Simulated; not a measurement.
# ZnCrC4N4: from a guess to a relaxed structure, part 4 of 4

Aim: relax a trial structure of ZnCrC4N4 and see where it ends.

DFT PBE, scalar-relativistic, plane waves, PAW.

### Step 5. Relaxing again on a mesh for the new cell

Contents of input.yaml:

```yaml
crystal:
  lattice:
    - [7.4748200838, 0.0, 0.0]
    - [0.0, 7.4748200838, 0.0]
    - [0.0, 0.0, 5.0714583606]
  atoms:
    - { symbol: Zn, position: [0.0, 0.0, 0.0] }
    - { symbol: Cr, position: [0.5, 0.5, 0.0], spin: 3.12 }
    - { symbol: C, position: [0.200929958, 0.799070042, 0.0] }
    - { symbol: C, position: [0.799070042, 0.200929958, 0.0] }
    - { symbol: C, position: [0.200929958, 0.200929958, 0.0] }
    - { symbol: C, position: [0.799070042, 0.799070042, 0.0] }
    - { symbol: "N", position: [0.3114622031, 0.6885377969, 0.0] }
    - { symbol: "N", position: [0.6885377969, 0.3114622031, 0.0] }
    - { symbol: "N", position: [0.3114622031, 0.3114622031, 0.0] }
    - { symbol: "N", position: [0.6885377969, 0.6885377969, 0.0] }
basis:
  ecutwfc: 420
kpoints:
  mp_grid: { grid: [4, 4, 6] }
hamiltonian:
  xc: pbe
scf:
  occupations: { method: gaussian, width: 0.02 }
output:
  forces: true
  stress: true
  eigenvalues: true
  populations: true
  write_density: true
  write_potential: true
  elf: true
  volumetric_format: npy
magnetization:
  spin_polarized: true
relax:
  adjacent_minimum: "off"
  f_tol: 0.01
  max_steps: 80
  cell: { stress_tol: 0.05 }
```

Command:

```bash
$ dft run input.yaml --threads 1 --pin off --max-ram 2560MiB --backend cpu --events-out ev --progress --plain --runs-dir out
```

Output:

```text
Warning: RAYON_NUM_THREADS=1 ignored (pool sized by the plan → 1); use --threads N
Engine: dft, x86_64-unknown-linux-gnu
Pseudopotentials: kind: paw
Pseudopotential: Zn, paw, valence charge 12, recommended cutoff 420 eV (normal), Zn.paw
Pseudopotential: Cr, paw, valence charge 14, recommended cutoff 420 eV (normal), Cr.paw
Pseudopotential: C, paw, valence charge 4, recommended cutoff 420 eV (normal), C.paw
Pseudopotential: N, paw, valence charge 5, recommended cutoff 420 eV (normal), N.paw
Functional definition: PBE
  parameter kappa = 0.804
  parameter beta = 0.06672455060314922
  exchange = pbe_x(kappa = kappa, mu = beta*pi^2/3)
  correlation = pbe_c(beta = beta)
Crystal: 10 atoms, lattice volume = 283.357 Å³
Basis set: ecut = 420 eV, 5537 PW (Γ), exchange–correlation on 100×100×72 points (8 copies of the dense FFT grid, shifted against one another)
Bands: 43, of which v1, the nominal top of the filled ones, is band 31 counted from 1 (30 counted from 0)
Symmetry: 16 space group operations
Space group: P4/mmm (ITA 123), of the structure as read, at distance tolerance 6.6e-5 Å
Magnetic group: BNS 123.339 (UNI 999), of the structure as read, at distance tolerance 6.6e-5 Å
k-points: 24 of 96
Non-local potential: Zn, projectors of the file, l = 0: 2, l = 1: 2, l = 2: 3, l = 3: 1
Non-local potential: Cr, projectors of the file, l = 0: 3, l = 1: 2, l = 2: 3, l = 3: 1
Non-local potential: C, projectors of the file, l = 0: 2, l = 1: 2, l = 2: 1
Non-local potential: N, projectors of the file, l = 0: 2, l = 1: 2, l = 2: 1
PAW form: soft (Blöchl's): semilocal exchange-correlation on the pseudo side does not see the compensation charge
PAW one-centre angular grid: Zn, 590 points (default); XC on 64 Gauss nodes
PAW one-centre angular grid: Cr, 590 points (default); XC on 64 Gauss nodes
PAW one-centre angular grid: C, 110 points (default); XC on 64 Gauss nodes
PAW one-centre angular grid: N, 110 points (default); XC on 64 Gauss nodes
Initial density: superposition of atomic densities (chi_scale 0.1, normalization cell, long waves kept (reshape's long-wave potential 0.22 eV rms))
Starting moments: Σ|m| = 3.12 μB on 1 of 10 sites
Initial wavefunctions: pseudopotential atomic-orbital guess
Functional: x = pbe(κ = 0.804, μ = 0.2195149727645171), c = pbe(β = 0.06672455060314922)
SCF iter   1: F=—  HF=-9236.946040 eV  |F-HF|=—  |Δ(HF+E_count)|=         —  Δρ=4.37e-2 (↑4.37e-2 ↓4.02e-2)  dr2=1.22e1  dr2_m=9.64e-1  M=4.000 μB ∫|m|=4.097 μB  β_m=0.30  ethr=3.10e-3  ⟨swp⟩=5.9  Hψ=8295  notcnv=0  defer=6
Mixer restart at iter 1: flushing history
preconditioner: auto → Resta (q_TF=auto, 2.118 Å⁻¹)  ε∞=3.0  [insulator: Δε(μ)=0.439 eV  Ē_g=11.354 eV  σ=0.020 eV  W_gap=1.00  n_scr=46 (ndim 8)  ℏωp=16.2 eV  f_vac=0.384  D(μ)=0.00/eV (n_scr^D=0)  ε∞_Penn≈3.0]
spin=Collinear: Resta preconditioning applied to the charge; magnetization (m = ρ↑ − ρ↓) channel mixes plain (no charge-response kernel on spin).
SCF iter   2: F=—  HF=-9234.343229 eV  |F-HF|=—  |Δ(HF+E_count)|=    2.60e0  Δρ=2.83e-2 (↑2.83e-2 ↓2.59e-2)  dr2=4.92e0  dr2_m=4.80e-1  M=4.000 μB ∫|m|=4.157 μB  β_m=0.55  ethr=3.10e-3  ⟨swp⟩=2.2  Hψ=4072  notcnv=0  defer=300
SCF iter   3: F=—  HF=-9232.766115 eV  |F-HF|=—  |Δ(HF+E_count)|=    1.58e0  Δρ=5.79e-3 (↑4.80e-3 ↓5.79e-3)  dr2=2.92e-1  dr2_m=1.03e-2  M=4.000 μB ∫|m|=4.307 μB  β_m=0.53  ethr=3.10e-3  ⟨swp⟩=2.5  Hψ=3985  notcnv=0  defer=299
SCF iter   4: F=—  HF=-9232.697991 eV  |F-HF|=—  |Δ(HF+E_count)|=         —  Δρ=2.85e-3 (↑2.85e-3 ↓2.54e-3)  dr2=6.14e-2  dr2_m=2.81e-3  M=4.000 μB ∫|m|=4.358 μB  β_m=0.53  ethr=4.71e-4  ⟨swp⟩=2.1  Hψ=3568  notcnv=0  defer=327
Mixer restart at iter 4: flushing history
SCF iter   5: F=—  HF=-9232.696174 eV  |F-HF|=—  |Δ(HF+E_count)|=   1.82e-3  Δρ=1.36e-3 (↑1.00e-3 ↓1.36e-3)  dr2=2.39e-2  dr2_m=9.07e-4  M=4.000 μB ∫|m|=4.379 μB  β_m=0.62  ethr=9.91e-5  ⟨swp⟩=2.0  Hψ=3710  notcnv=0  defer=327
SCF iter   6: F=—  HF=-9232.697139 eV  |F-HF|=—  |Δ(HF+E_count)|=   9.65e-4  Δρ=1.13e-3 (↑1.13e-3 ↓8.72e-4)  dr2=1.20e-2  dr2_m=2.89e-4  M=4.000 μB ∫|m|=4.399 μB  β_m=0.68  ethr=3.86e-5  ⟨swp⟩=2.0  Hψ=3414  notcnv=0  defer=327
SCF iter   7: F=—  HF=-9232.696454 eV  |F-HF|=—  |Δ(HF+E_count)|=   6.84e-4  Δρ=2.73e-4 (↑1.87e-4 ↓2.73e-4)  dr2=8.30e-4  dr2_m=2.02e-5  M=4.000 μB ∫|m|=4.424 μB  β_m=0.71  ethr=1.93e-5  ⟨swp⟩=2.0  Hψ=3660  notcnv=0  defer=327
SCF iter   8: F=—  HF=-9232.696520 eV  |F-HF|=—  |Δ(HF+E_count)|=   6.55e-5  Δρ=2.74e-4 (↑2.74e-4 ↓1.64e-4)  dr2=5.45e-4  dr2_m=2.80e-5  M=4.000 μB ∫|m|=4.429 μB  β_m=0.64  ethr=1.34e-6  ⟨swp⟩=2.0  Hψ=3579  notcnv=0  defer=327
[... 1 line left out ...]
SCF iter  10: F=—  HF=-9232.696106 eV  |F-HF|=—  |Δ(HF+E_count)|=   2.76e-4  Δρ=2.92e-5 (↑2.92e-5 ↓1.48e-5)  dr2=5.35e-6  dr2_m=2.57e-7  M=4.000 μB ∫|m|=4.433 μB  β_m=0.70  ethr=4.81e-8  ⟨swp⟩=2.0  Hψ=3424  notcnv=0  defer=327
SCF iter  11: F=—  HF=-9232.696097 eV  |F-HF|=—  |Δ(HF+E_count)|=   9.69e-6  Δρ=1.44e-5 (↑1.44e-5 ↓8.86e-6)  dr2=1.24e-6  dr2_m=9.36e-8  M=4.000 μB ∫|m|=4.434 μB  β_m=0.64  ethr=8.63e-9  ⟨swp⟩=2.0  Hψ=3526  notcnv=0  defer=327
SCF iter  12: F=—  HF=-9232.696095 eV  |F-HF|=—  |Δ(HF+E_count)|=   2.27e-6  Δρ=4.69e-6 (↑4.69e-6 ↓3.59e-6)  dr2=2.07e-7  dr2_m=1.03e-8  M=4.000 μB ∫|m|=4.434 μB  β_m=0.82  ethr=2.01e-9  ⟨swp⟩=2.3  Hψ=2824  notcnv=0  defer=327
SCF iter  13: F=-9232.696094 eV  HF=-9232.696094 eV  |F-HF|=2.62e-8  |Δ(HF+E_count)|=   7.93e-7  Δρ=1.17e-6 (↑1.17e-6 ↓5.28e-7)  dr2=1.02e-8  dr2_m=5.82e-10  M=4.000 μB ∫|m|=4.434 μB  ethr=1.61e-10  ⟨swp⟩=13.4  Hψ=15864  notcnv=0
SCF 1 converged in 13 iterations: F = -9232.696094 eV  dr2 = 1.02e-8
relax step   1: F+E_penalty+E_count = -9232.69609370 eV  Δ(F+E_penalty+E_count) = +0.000e0 eV  max|allowed force component| = 3.220e-4 eV/Å  Δτ_max = 0.0000 Å  P = +0.005 GPa  Ω = 283.357 Å³  (13 SCF iters, dr2 threshold 1.00e-7 eV, accepted)
Initial density: handed on by an earlier stage of this run
Starting moments: Σ|m| = 3.12 μB on 1 of 10 sites; this step starts from the density that it was given
Initial wavefunctions: pseudopotential atomic-orbital guess (no wavefunctions were taken with the density)
iter 1 solved again at ethr=1.40e-7 eV; its pass at ethr=3.10e-3 eV (dr2=8.67e-5 eV) is discarded
SCF iter   1: F=—  HF=-9232.696318 eV  |F-HF|=—  |Δ(HF+E_count)|=         —  Δρ=9.19e-7 (↑9.19e-7 ↓5.69e-7)  dr2=5.78e-9  dr2_m=4.40e-10  M=4.000 μB ∫|m|=4.434 μB  β_m=0.65  ethr=1.40e-7  ⟨swp⟩=3.4  Hψ=14604  notcnv=0
eigensolver tolerance schedule: the retry pair's looser diagonalisation over-reported the residual by 15001.24 of it (diagonalisation noise at 2.10 of the residual, at the tolerance the schedule requests for it); recorded, not acted on — ethr = c·dr2/N_el stays at c = 1.0e-1
preconditioner: auto → Resta (q_TF=auto, 2.118 Å⁻¹)  ε∞=3.3  [insulator: Δε(μ)=1.736 eV  Ē_g=10.664 eV  σ=0.020 eV  W_gap=1.00  n_scr=46 (ndim 8)  ℏωp=16.2 eV  f_vac=0.460  D(μ)=0.00/eV (n_scr^D=0)  ε∞_Penn≈3.3  vacuum switching on, ρ_ref=8.2e-3 e/Å³]
spin=Collinear: Resta preconditioning applied to the charge; magnetization (m = ρ↑ − ρ↓) channel mixes plain (no charge-response kernel on spin).
SCF iter   2: F=—  HF=-9232.696094 eV  |F-HF|=—  |Δ(HF+E_count)|=   2.24e-4  Δρ=5.21e-7 (↑5.21e-7 ↓4.86e-7)  dr2=2.04e-9  dr2_m=1.41e-10  M=4.000 μB ∫|m|=4.434 μB  β_m=0.50  ethr=9.33e-12  ⟨swp⟩=3.6  Hψ=5049  notcnv=0
SCF iter   3: F=—  HF=-9232.696094 eV  |F-HF|=—  |Δ(HF+E_count)|=   1.45e-9  Δρ=2.72e-7 (↑2.72e-7 ↓2.16e-7)  dr2=5.70e-10  dr2_m=6.16e-11  M=4.000 μB ∫|m|=4.434 μB  β_m=0.61  ethr=3.30e-12  ⟨swp⟩=2.0  Hψ=3084  notcnv=0
SCF iter   4: F=—  HF=-9232.696094 eV  |F-HF|=—  |Δ(HF+E_count)|=  2.42e-10  Δρ=2.00e-7 (↑1.72e-7 ↓2.00e-7)  dr2=2.46e-10  dr2_m=1.73e-11  M=4.000 μB ∫|m|=4.434 μB  β_m=0.56  ethr=1.00e-12  ⟨swp⟩=2.0  Hψ=3136  notcnv=0
SCF iter   5: F=-9232.696094 eV  HF=-9232.696094 eV  |F-HF|=6.91e-11  |Δ(HF+E_count)|=  4.00e-11  Δρ=1.11e-7 (↑1.11e-7 ↓7.39e-8)  dr2=8.63e-11  dr2_m=7.62e-12  M=4.000 μB ∫|m|=4.434 μB  ethr=1.00e-12  ⟨swp⟩=4.8  Hψ=9439  notcnv=0
SCF 2 converged in 5 iterations: F = -9232.696094 eV  dr2 = 8.63e-11
relax step   2: F+E_penalty+E_count = -9232.69609371 eV  Δ(F+E_penalty+E_count) = -6.190e-9 eV  max|allowed force component| = 3.552e-4 eV/Å  Δτ_max = 0.0000 Å  P = +0.005 GPa  Ω = 283.357 Å³  stress off target by 4.53e-2 GPa  SCF on the basis re-selected at this cell (its energy is not comparable with the rows above)  (5 SCF iters)
basis re-selected at this cell: Δ(F+E_penalty+E_count) = -6.190e-9 eV, ΔP = -0.000 GPa vs the last step (what re-selecting the basis moved, of the pressure what is left beyond the Pulay correction that the steps carried, after the strain that the cell walked since its last selection, with what the two solves' SCF thresholds leave and, on support functions, any second-order correction that the steps lacked; it is no measure of the basis error at this ecutwfc). This SCF's stress stands 4.53e-2 GPa from its target on what of the cell is left free (relax.cell.stress_tol is 5.00e-2 GPa) and its largest allowed force component is 3.55e-4 eV/Å (relax.f_tol is 1.00e-2 eV/Å): within both
WARN: The output density's exchange-correlation potential varies sharply where the density is thin. Do not read a vacuum level from v_tot or v_xc, or from such a field of the output density. On a cell that repeats whose density bears no net charge and no dipole along the vacuum's axis use v_es (v_loc + v_h of the components); under efield.dipole_correction with no amplitude use v_es + v_field, which holds any external_charges[].barrier, or the levels of the report's work_function block, which leave it out; under a non-zero efield.amplitude the vacuum is tilted and has no level; on a cell that repeats and bears such a dipole with no correction it is tilted too, and efield.dipole_correction with no amplitude gives each side of its ramp a level where efield: is served; in a cell that repeats whose density bears a net charge (total_charge, or a fill off its count) it is curved and has none; of a slab under crystal.periodic whose density bears no net charge use v_es, which has a level on each side, short of where the two are joined; of another it falls or rises all the way out and has none; of a slab beside external_charges read slab_vacuum_level instead, which it has where they leave it neutral. The grid or the basis barely resolves most such structure, and the values can differ between equally converged runs; as a rule a tighter scf.convergence.dr2_threshold does not remove it. Where the density itself ripples (under the LDA too) a higher basis.ecutwfc lessens it. The files hold the spikes' plane waves up to the density's cutoff. Files: v_tot_of_output_density and the like, and their columns of v_z.tsv (output.write_potential); v_xc_of_output_density and the like, and their columns of v_comp_z.tsv (output.write_potential_components). Measured: with its Gaussian average of σ = 0.25 Å subtracted twice, the exchange-correlation potential is over 0.1 eV at 2578 of the grid points where the equally averaged density (valence and model cores) is under 1e-3 e/Å³, and 3.02 eV at the most among them, at an averaged density of 1.5e-4 e/Å³. The input density's (outcome.potential() and, of a run that writes arrays, v_tot and v_xc) is over 0.1 eV, so measured, at 2578 points of its own thin density, 3.02 eV at the most. See output.write_potential in the manual, Limitations
SCF converged after 5 iterations
Magnetization: 4.0000 μB (33.0000 up, 29.0000 down)
Absolute magnetization: 4.4346 μB (∫|ρ↑−ρ↓|, with the PAW one-centre terms)
Spin contamination: 0.0165 ħ² per cell (⟨S²⟩ above its minimum at these occupations)
Per-site moments (μB) at R_I (Å): [(0.0010365938190769332, 0.8761619485918121), (2.8326870108560445, 0.8221255066161485), (0.023734347517605555, 0.4819796321713451), (0.023734347517605604, 0.4819796321713451), (0.023734347517605586, 0.4819796321713454), (0.023734347517605635, 0.4819796321713448), (-0.02708019198690689, 0.4819796321713451), (-0.02708019198690682, 0.4819796321713451), (-0.027080191986906876, 0.4819796321713454), (-0.02708019198690678, 0.4819796321713448)]
Free energy (F): -9232.696094 eV
Harris-Foulkes:  -9232.696094 eV  (|F-HF|=6.91e-11)
Internal energy: -9232.696094 eV  (E = F + TS)
E sigma→0 (E₀):  -9232.696094 eV
Fermi energy:    -0.168265 eV
--- Per-component energies (eV) ---
  E_band       = -792.863610
  E_kinetic    = 1322.602145
  E_local      = -8899.400803  (includes V_loc(G=0)·N_el)
  E_nonlocal   = 1002.010239
  E_hartree    = 3638.448279
  E_xc         = -691.812699
  E_vxc        = -748.855877  (∫ρ·V_xc dr)
  E_paw        = -3933.955628  (= ΣΔE_a)
  E_vpaw       = -746.116698  (= ΣTr[D̂ρ^β])
  E_aug_tail   = 0.000469  (compensation charges beyond the density's cutoff)
  E_ewald      = -1670.588096
  E_smearing   = -0.000000  (= −TS)
  E_closure    = 0.000000  (closes the sum)
  Σ components = -9232.696094   (vs F -9232.696094, Δ=0.00e0)
--- Forces (eV/Å), atoms counted from 1 ---
  atom   1  Zn     0.00000000     0.00000000     0.00000000
  atom   2  Cr    -0.00000000     0.00000000     0.00000000
  atom   3  C      0.00034861    -0.00034861     0.00000000
  atom   4  C     -0.00034861     0.00034861     0.00000000
  atom   5  C      0.00034861     0.00034861     0.00000000
  atom   6  C     -0.00034861    -0.00034861     0.00000000
  atom   7  N     -0.00035522     0.00035522     0.00000000
  atom   8  N      0.00035522    -0.00035522     0.00000000
  atom   9  N     -0.00035522    -0.00035522     0.00000000
  atom  10  N      0.00035522     0.00035522     0.00000000
  max |Σ_I F_I| component: 3.04e-18 eV/Å
--- Stress (GPa, compression-positive) ---
       -0.015836       0.000000       0.000000
        0.000000      -0.015836       0.000000
        0.000000       0.000000       0.045315
  P = ⅓ Tr σ = 0.0045 GPa (0.045 kbar)
--- Band table (eV; the first three rows and the last of 48) ---
  k-point 0 ↑: bands = ["-73.0671", "-44.4771", "-44.4771", "-44.3586", "-18.4346", "-18.2760", "-18.2760", "-18.2196", "-9.2852", "-8.1503", "-7.6235", "-7.5325", "-7.5325", "-7.1585", "-7.1087", "-7.1087", "-6.9683", "-6.4317", "-5.3401", "-4.7576", "-4.7269", "-4.7269", "-4.6265", "-4.6265", "-4.2106", "-4.1742", "-4.1742", "-3.6551", "-2.1312", "-1.4601", "-1.3045", "-1.1942", "-1.1942", "1.5495", "2.3434", "3.1342", "3.5015", "3.9605", "3.9756", "3.9756", "4.1193", "4.1193", "4.5144"]
[... 3 lines left out ...]
--- Relaxed structure (1 steps of the walk, 1 accepted, 1 SCFs on fresh bases) ---
  F+E_penalty+E_count = -9232.69609371 eV   max|allowed force component| = 3.552e-4 eV/Å   (the final SCF, on the basis selected at the relaxed cell)
  cell:  # Å, volume = 283.3573 Å³
    - [7.4748200838, 0.0, 0.0]
    - [0.0, 7.4748200838, 0.0]
    - [0.0, 0.0, 5.0714583606]
  atoms:
    - { symbol: Zn, position: [0.0, 0.0, 0.0] }
    - { symbol: Cr, position: [0.5000000000000001, 0.5000000000000001, 0.0] }
    - { symbol: C, position: [0.20092995800000002, 0.7990700420000001, 0.0] }
    - { symbol: C, position: [0.7990700420000001, 0.20092995800000002, 0.0] }
    - { symbol: C, position: [0.20092995800000002, 0.20092995800000002, 0.0] }
    - { symbol: C, position: [0.7990700420000001, 0.7990700420000001, 0.0] }
    - { symbol: N, position: [0.31146220310000006, 0.6885377969000002, 0.0] }
    - { symbol: N, position: [0.6885377969000002, 0.31146220310000006, 0.0] }
    - { symbol: N, position: [0.31146220310000006, 0.31146220310000006, 0.0] }
    - { symbol: N, position: [0.6885377969000002, 0.6885377969000002, 0.0] }
--- Löwdin populations: 10 sites ---
  site symbol       q [e]    m [muB]
     0     Zn     10.6012    -0.0024
     1     Cr     13.0296     3.7592
     2      C      4.2142     0.1143
     3      C      4.2142     0.1143
     4      C      4.2142     0.1143
     5      C      4.2142     0.1143
     6      N      5.2367    -0.0629
     7      N      5.2367    -0.0629
     8      N      5.2367    -0.0629
     9      N      5.2367    -0.0629
  spilling = 0.009120 (of n_electrons = 62.000000)
```

Run time: 56 s. Hardware: 1 thread of Intel Xeon Platinum 8488C (Sapphire Rapids), shared host; peak memory 0.88 GiB.

Step by step:

| step | E - E(step 1) (eV/cell) | largest force component (eV/Å) | pressure (GPa) | volume (Å³) |
| --- | --- | --- | --- | --- |
| 1 | 0.0000 | 0.0003 | 0.00 | 283.36 |
| 2 | 0.0000 | 0.0004 | 0.00 | 283.36 |

Step 1 is the start. Step 2 repeats the geometry before it on a plane-wave basis chosen anew for that cell, so its energy need not be comparable with the rows above.

|  | before | after | change |
| --- | --- | --- | --- |
| a (Å) | 7.475 | 7.475 | 0.0 % |
| b (Å) | 7.475 | 7.475 | 0.0 % |
| c (Å) | 5.071 | 5.071 | 0.0 % |
| volume (Å³/atom) | 28.34 | 28.34 | 0.0 % |
| shortest distance (Å) | 1.168 | 1.168 | 0.0 % |
| space group (0.01 Å) | P4/mmm | P4/mmm | same |

The run keeps the 16 symmetry operations of the start, so it could not have lowered the symmetry.

By site:

```csv
atom,moment in the atom's sphere (μB),Löwdin electrons
Zn1,0.00,10.60
Cr2,2.83,13.03
C3,0.02,4.21
C4,0.02,4.21
C5,0.02,4.21
C6,0.02,4.21
N7,-0.03,5.24
N8,-0.03,5.24
N9,-0.03,5.24
N10,-0.03,5.24
```

The Löwdin counts miss 0.57 of the 62 electrons, which the atomic orbitals do not span, so they are no charges.

Density in a lattice plane of the grid's cell (edges 7.47 and 7.47 Å, at 0.000 of the third edge), which holds Zn and Cr and C and N.

Values in e/Å³, 12 rows by 12 columns:
```
 1.90  0.62  0.53  0.30  0.07  0.01  0.00  0.01  0.07  0.30  0.53  0.62
 0.18  0.53  1.94  1.30  0.40  0.07  0.02  0.07  0.40  1.30  1.94  0.53
 0.07  0.30  1.30  3.23  2.36  0.40  0.07  0.40  2.36  3.23  1.30  0.30
 0.02  0.07  0.40  2.36  3.75  0.82  0.19  0.82  3.75  2.36  0.40  0.07
 0.00  0.01  0.07  0.40  0.82  0.75  3.61  0.75  0.82  0.40  0.07  0.01
 0.01  0.00  0.02  0.07  0.19  3.61 22.81  3.61  0.19  0.07  0.02  0.00
 0.00  0.01  0.07  0.40  0.82  0.75  3.61  0.75  0.82  0.40  0.07  0.01
 0.02  0.07  0.40  2.36  3.75  0.82  0.19  0.82  3.75  2.36  0.40  0.07
 0.07  0.30  1.30  3.23  2.36  0.40  0.07  0.40  2.36  3.23  1.30  0.30
 0.18  0.53  1.94  1.30  0.40  0.07  0.02  0.07  0.40  1.30  1.94  0.53
 1.90  0.62  0.53  0.30  0.07  0.01  0.00  0.01  0.07  0.30  0.53  0.62
46.06  1.90  0.18  0.07  0.02  0.00  0.01  0.00  0.02  0.07  0.18  1.90
```
Columns run along the first of these edges and rows up along the second, over one cell in 12 and 12 even steps from the bottom left corner. Atoms in the plane (fractional): Zn at (0.00, 0.00), Cr at (0.50, 0.50), C at (0.20, 0.80), C at (0.80, 0.20), C at (0.20, 0.20), C at (0.80, 0.80), N at (0.31, 0.69), N at (0.69, 0.31), N at (0.31, 0.31), N at (0.69, 0.69).

ELF in the same plane.

Values, 12 rows by 12 columns:
```
0.07 0.20 0.83 0.74 0.35 0.07 0.00 0.07 0.35 0.74 0.83 0.20
0.16 0.83 0.77 0.48 0.68 0.35 0.01 0.35 0.68 0.48 0.77 0.83
0.06 0.74 0.48 0.81 0.68 0.70 0.05 0.70 0.68 0.81 0.48 0.74
0.01 0.35 0.68 0.68 0.47 0.83 0.09 0.83 0.47 0.68 0.68 0.35
0.00 0.07 0.35 0.70 0.83 0.15 0.66 0.15 0.83 0.70 0.35 0.07
0.00 0.00 0.01 0.05 0.09 0.66 0.94 0.66 0.09 0.05 0.01 0.00
0.00 0.07 0.35 0.70 0.83 0.15 0.66 0.15 0.83 0.70 0.35 0.07
0.01 0.35 0.68 0.68 0.47 0.83 0.09 0.83 0.47 0.68 0.68 0.35
0.06 0.74 0.48 0.81 0.68 0.70 0.05 0.70 0.68 0.81 0.48 0.74
0.16 0.83 0.77 0.48 0.68 0.35 0.01 0.35 0.68 0.48 0.77 0.83
0.07 0.20 0.83 0.74 0.35 0.07 0.00 0.07 0.35 0.74 0.83 0.20
0.00 0.07 0.16 0.06 0.01 0.00 0.00 0.00 0.01 0.06 0.16 0.07
```
Columns run along the first of these edges and rows up along the second, over one cell in 12 and 12 even steps from the bottom left corner. Atoms in the plane (fractional): Zn at (0.00, 0.00), Cr at (0.50, 0.50), C at (0.20, 0.80), C at (0.80, 0.20), C at (0.20, 0.20), C at (0.80, 0.80), N at (0.31, 0.69), N at (0.69, 0.31), N at (0.31, 0.31), N at (0.69, 0.69).

Both are smooth fields of the valence electrons: close to the nuclei they are not physical.

Spin density (up less down) in a lattice plane of the grid's cell (edges 7.47 and 7.47 Å, at 0.000 of the third edge), which holds Zn and Cr and C and N.

Ten even steps from '0' (-0.08 e/Å³) to '9' (5.45 e/Å³):
```
000000000000000000000000
000000000000000000000000
000000000000000000000000
000000000000000000000000
000000000000000000000000
000000000000000000000000
000000000000000000000000
000000000000100000000000
000000000002420000000000
000000000025952000000000
000000000002420000000000
000000000000100000000000
000000000000000000000000
000000000000000000000000
000000000000000000000000
000000000000000000000000
000000000000000000000000
000000000000000000000000
000000000000000000000000
000000000000000000000000
```
Columns run along the first of these edges and rows up along the second, over one cell in 24 and 20 even steps from the bottom left corner. Atoms in the plane (fractional): Zn at (0.00, 0.00), Cr at (0.50, 0.50), C at (0.20, 0.80), C at (0.80, 0.20), C at (0.20, 0.20), C at (0.80, 0.80), N at (0.31, 0.69), N at (0.69, 0.31), N at (0.31, 0.31), N at (0.69, 0.69).

Outside the cores ELF peaks at 0.95 on the C–Zn line, 0.7 Å from C; 0.91 in the shell around N, 0.6 Å from N; 0.85 beside N, off the lines to its neighbours, 0.6 Å from N.

### Step 6. Summary of results

What follows sums up all 4 parts. Changes of volume or cell count from the first structure of part 1.

| quantity | value |
| --- | --- |
| symmetry at the end (tolerance 0.02 Å) | space group P4/mmm (No. 123) |
| conventional cell | a = 7.475 Å, b = 7.475 Å, c = 5.071 Å, α = 90.00°, β = 90.00°, γ = 90.00° |
| volume | 28.34 Å³/atom |
| energy over the elements (uncorrected; H, N, O, F and Cl as molecules) | +0.39 eV/atom |
| gap on the mesh | 1.74 eV |
| total moment | 4.00 μB/cell |

What this shows: The space group P4/mmm (No. 123) is kept, and the volume per atom grows by 50.8 % from the first guess. With a positive formation energy it can't be a ground state. No finished test with a distortion of lower symmetry is shown, so the end may be a saddle point. Layers here are held mostly by dispersion, which this level lacks, so their spacing and the stiffness across them are unreliable there. Other magnetic orders were not searched.
